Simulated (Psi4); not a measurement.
**UHF/cc-pVTZ run of GeH3O (SMILES [OH][GeH2])**

What is the energy change on altering one bond length of GeH3O at UHF/cc-pVTZ? 

Program for the calculation: Psi4 1.11.

2 further runs of the same task are left out: 2 set aside as unsound or not needed.

## Step 1: Starting point

GeH3O: 5 atoms, total charge 0, spin state doublet. As SMILES, `[OH][GeH2]`. Geometry: relaxed at PBE0-D4/def2-TZVP. This is one conformer, not always the lowest.

Bond lengths: O1–Ge2 1.786 Å, O1–H3 0.960 Å, Ge2–H4 1.546 Å, Ge2–H5 1.557 Å. Angles: O1–Ge2–H4 103.8°, O1–Ge2–H5 108.9°, Ge2–O1–H3 112.6°, H4–Ge2–H5 111.8°.

## Step 2: Energy and forces at UHF/cc-pVTZ

input.json

```json
{
 "schema_name": "qcschema_input",
 "schema_version": 1,
 "molecule": {
  "schema_name": "qcschema_molecule",
  "schema_version": 2,
  "symbols": ["O", "Ge", "H", "H", "H"],
  "geometry": [0.67179764, -2.03296736, 0.87059683, -0.98284656, 0.78631504, 0.03344815, 2.07378545, -1.71511543, 1.97759839, -2.63956945, -0.02721206, -2.23044374, 0.97113026, 2.849707, -0.72924531],
  "molecular_charge": 0,
  "molecular_multiplicity": 2,
  "fix_symmetry": "c1"
 },
 "driver": "gradient",
 "model": {
  "method": "scf",
  "basis": "cc-pVTZ"
 },
 "keywords": {
  "reference": "uhf",
  "puream": true,
  "e_convergence": 1e-09,
  "d_convergence": 1e-08,
  "scf_type": "pk",
  "maxiter": 200,
  "scf_properties": ["LOWDIN_CHARGES", "WIBERG_LOWDIN_INDICES", "DIPOLE"]
 }
}
```

Command:

```bash
psi4 --qcschema input.json -n 1 --memory 1600MB
```

stdout (excerpt; [...] marks lines left out):

```text
[...]
  Running in c1 symmetry.
[...]
  Nuclear repulsion =  113.083763740492913
[...]
  Multiplicity = 2
[...]
  Nalpha       = 22
  Nbeta        = 21
[...]
    Number of basis functions: 115
[...]
   @UHF iter   1: -2151.04480930764475   -3.49581e+00   1.67466e-02 DIIS/ADIIS
[...]
   @UHF iter  15: -2152.02914090395234   -7.27596e-12   5.61759e-09 DIIS
[...]
   @S^2 Observed:                7.553669298E-01
[...]
    Orbital Energies [Eh]
    ---------------------
    Alpha Occupied:
       1A   -405.244952     2A    -52.150336     3A    -46.239161
       4A    -46.236689     5A    -46.236477     6A    -20.553362
       7A     -7.198639     8A     -5.177379     9A     -5.171027
      10A     -5.170182    11A     -1.652890    12A     -1.648582
      13A     -1.646700    14A     -1.644088    15A     -1.643751
      16A     -1.317337    17A     -0.745049    18A     -0.633956
      19A     -0.539342    20A     -0.519830    21A     -0.474466
      22A     -0.333923
    Alpha Virtual:
      23A      0.103812    24A      0.152963    25A      0.169020
[...]
  @UHF Final Energy: -2152.02914090395234
   => Energetics <=
    Nuclear Repulsion Energy =            113.0837637404929126
    One-Electron Energy =               -3226.3790926587234935
    Two-Electron Energy =                 961.2661880142779864
    Total Energy =                      -2152.0291409039527935
  UHF NO Occupations:
  HONO-2 :   20  A 1.9994373
  HONO-1 :   21  A 1.9983341
[...]
 Multipole Moments:
 ------------------------------------------------------------------------------------
     Multipole            Electronic (a.u.)      Nuclear  (a.u.)        Total (a.u.)
 ------------------------------------------------------------------------------------
 L = 1.  Multiply by 2.5417464519 to convert [e a0] to [Debye]
 Dipole X            :         -2.6204112            2.7822924            0.1618812
 Dipole Y            :          2.9156326           -2.3586813            0.5569513
 Dipole Z            :          0.3338739           -0.0756779            0.2581960
 Magnitude           :                                                    0.6348744
[...]
  -Total Gradient:
     Atom            X                  Y                   Z
    ------   -----------------  -----------------  -----------------
       1       -0.012228906243    -0.016576217149    -0.012325544080
       2       -0.005981174928     0.010163456745     0.003365368901
       3        0.016148456898     0.006529795019     0.012809377396
       4       -0.000661356910    -0.002198015460    -0.002586812065
       5        0.002722981179     0.002080980854    -0.001262390150
[...]
```

The result, in JSON:

```text
{
 "driver": "gradient",
 "model": {
  "method": "scf",
  "basis": "cc-pVTZ"
 },
 "success": true,
 "return_result": [-0.012228906243284737, -0.016576217149147476, -0.012325544079967027, -0.005981174927542937, 0.010163456745442223, 0.0033653689006251652, 0.01614845689759048, 0.006529795018929703, 0.012809377396027388, -0.0006613569097537325, -0.0021980154596263415, -0.0025868120646638237, 0.002722981179174702, 0.0020809808538416463, -0.0012623901496649145],
 "properties": {
  "calcinfo_nbasis": 115,
  "calcinfo_nmo": 115,
  "calcinfo_nalpha": 22,
  "calcinfo_nbeta": 21,
  "calcinfo_natom": 5,
  "nuclear_repulsion_energy": 113.08376374049291,
  "return_energy": -2152.0291409039523,
  "return_gradient": [-0.012228906243284737, -0.016576217149147476, -0.012325544079967027, -0.005981174927542937, 0.010163456745442223, 0.0033653689006251652, 0.01614845689759048, 0.006529795018929703, 0.012809377396027388, -0.0006613569097537325, -0.0021980154596263415, -0.0025868120646638237, 0.002722981179174702, 0.0020809808538416463, -0.0012623901496649145],
  "scf_one_electron_energy": -3226.3790926587235,
  "scf_two_electron_energy": 961.266188014278,
  "scf_dipole_moment": [0.16188121371474917, 0.5569512893578374, 0.25819601895825],
  "scf_total_energy": -2152.0291409039523,
  "scf_total_gradient": [-0.012228906243284737, -0.016576217149147476, -0.012325544079967027, -0.005981174927542937, 0.010163456745442223, 0.0033653689006251652, 0.01614845689759048, 0.006529795018929703, 0.012809377396027388, -0.0006613569097537325, -0.0021980154596263415, -0.0025868120646638237, 0.002722981179174702, 0.0020809808538416463, -0.0012623901496649145],
  "scf_iterations": 15
 }
}
```

Wall time 76 s (1 thread of Intel Xeon Platinum 8488C (Sapphire Rapids), shared host); peak memory 1.3 GiB.

## Step 3: The distorted shape: the energy at UHF/cc-pVTZ

geh3o.xyz

```xyz
5
GeH3O
O      0.132916    -1.126263     0.284949
Ge    -0.742684     0.365637    -0.158051
H      1.097400    -0.907600     1.046500
H     -1.619384    -0.064863    -1.356051
H      0.291316     1.457537    -0.561651
```

run_ase.py

```python
import numpy as np
from ase.calculators.psi4 import Psi4
from ase.io import read

a = read('geh3o.xyz')
calc = Psi4(atoms=a, method='hf', basis='cc-pVTZ', memory='1600MB', num_threads=1, charge=0, multiplicity=2, label='psi4-calc', reference='uhf')
calc.psi4.set_options({'puream': True, 'e_convergence': 1e-09, 'd_convergence': 1e-08, 'scf_type': 'pk', 'maxiter': 200})
a.calc = calc

print(f'energy: {a.get_potential_energy():.6f} eV')
```

Command:

```bash
python run_ase.py
```

psi4-calc.dat (excerpt; [...] marks lines left out):

```text
[...]
  Running in c1 symmetry.
[...]
  Nuclear repulsion =  111.443535363569993
[...]
  Multiplicity = 2
[...]
  Nalpha       = 22
  Nbeta        = 21
[...]
    Number of basis functions: 115
[...]
   @UHF iter   1: -2150.94066557243377   -3.58235e+00   1.68957e-02 ADIIS/DIIS
[...]
   @UHF iter  19: -2151.97275001207390   -4.54747e-13   5.41512e-09 DIIS
[...]
   @S^2 Observed:                7.565066647E-01
[...]
    Orbital Energies [Eh]
    ---------------------
    Alpha Occupied:
       1A   -405.242261     2A    -52.147669     3A    -46.236478
       4A    -46.234009     5A    -46.233806     6A    -20.575329
       7A     -7.196027     8A     -5.174755     9A     -5.168384
      10A     -5.167580    11A     -1.650122    12A     -1.645997
      13A     -1.644115    14A     -1.641478    15A     -1.641133
      16A     -1.270073    17A     -0.720942    18A     -0.580128
      19A     -0.534696    20A     -0.514572    21A     -0.467433
      22A     -0.331183
    Alpha Virtual:
      23A      0.087432    24A      0.152962    25A      0.156164
[...]
  @UHF Final Energy: -2151.97275001207390
   => Energetics <=
    Nuclear Repulsion Energy =            111.4435353635699926
    One-Electron Energy =               -3223.3149662650885148
    Two-Electron Energy =                 959.8986808894443357
    Total Energy =                      -2151.9727500120743571
  UHF NO Occupations:
  HONO-2 :   20  A 1.9992446
  HONO-1 :   21  A 1.9981861
[...]
 Multipole Moments:
 ------------------------------------------------------------------------------------
     Multipole            Electronic (a.u.)      Nuclear  (a.u.)        Total (a.u.)
 ------------------------------------------------------------------------------------
 L = 1.  Multiply by 2.5417464519 to convert [e a0] to [Debye]
 Dipole X            :         -2.7554983            3.0067844            0.2512861
 Dipole Y            :          2.8555914           -2.3077858            0.5478056
 Dipole Z            :          0.2239884            0.1015797            0.3255681
 Magnitude           :                                                    0.6850039
[...]
```

On the terminal:

```text
energy: -58558.161214 eV
```

Run time: 33 s. Hardware: 1 thread of Intel Xeon Platinum 8488C (Sapphire Rapids), shared host; peak memory 1.4 GiB.

## Step 4: What came out

At UHF/cc-pVTZ:

| quantity | value |
| --- | --- |
| first shape: total energy | -2152.02914 Eh |
| first shape: dipole moment | 1.61 D |
| first shape: HOMO energy (highest over α and β) | -9.09 eV |
| first shape: LUMO energy (lowest over α and β) | 1.02 eV |
| first shape: ⟨S²⟩ | 0.755 |
| first shape: largest force on an atom | 1.234 eV/Å |
| distorted shape: total energy | -2151.97275 Eh |
| distorted shape: dipole moment | 1.74 D |
| distorted shape: HOMO energy (highest over α and β) | -9.01 eV |
| distorted shape: LUMO energy (lowest over α and β) | 1.09 eV |
| distorted shape: ⟨S²⟩ | 0.757 |
| energy change with the O1–H3 bond stretched from 0.960 to 1.248 Å | 1.534 eV |

In words: With the O1–H3 bond stretched from 0.960 to 1.248 Å the energy rises by 1.53 eV (148 kJ/mol). The first shape isn't relaxed at this level, so the change isn't measured from a minimum. The largest force (first shape) is 1.23 eV/Å: the shape isn't a stationary point for this species at this level.
